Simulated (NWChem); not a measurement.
A calculation on trans-dichloroethylene (C2H2Cl2)

```xyz
6

Cl    -2.1351    -0.3540     0.0000
C     -0.5566     0.3678     0.0000
C      0.5566    -0.3678     0.0000
Cl     2.1351     0.3540     0.0000
H     -0.5510     1.4596     0.0000
H      0.5510    -1.4596     0.0000
```
Charge 0, spin multiplicity 1.

Everything below was run with NWChem. Structure: optimised with B3LYP/def2-SVP, a minimum by its harmonic frequencies.

Symmetry labels belong to the abelian group C2h used in the runs, with the axes of the coordinates shown.

The correlated methods keep 12 core orbitals frozen.

Task: List the 4 singlet excitations that EOM-CCSD/def2-SVP, 12 core orbitals frozen gives, with oscillator strengths.

Result: 
```
state  symmetry  energy (eV)  wavelength (nm)      f
-----  --------  -----------  ---------------  -----
1            bg         6.87              180  0.000
2            bu         7.31              170  0.397
3            au         8.10              153  0.001
4            ag         8.87              140  0.000
```
These are the lowest roots of each symmetry, so higher states are missing between them.
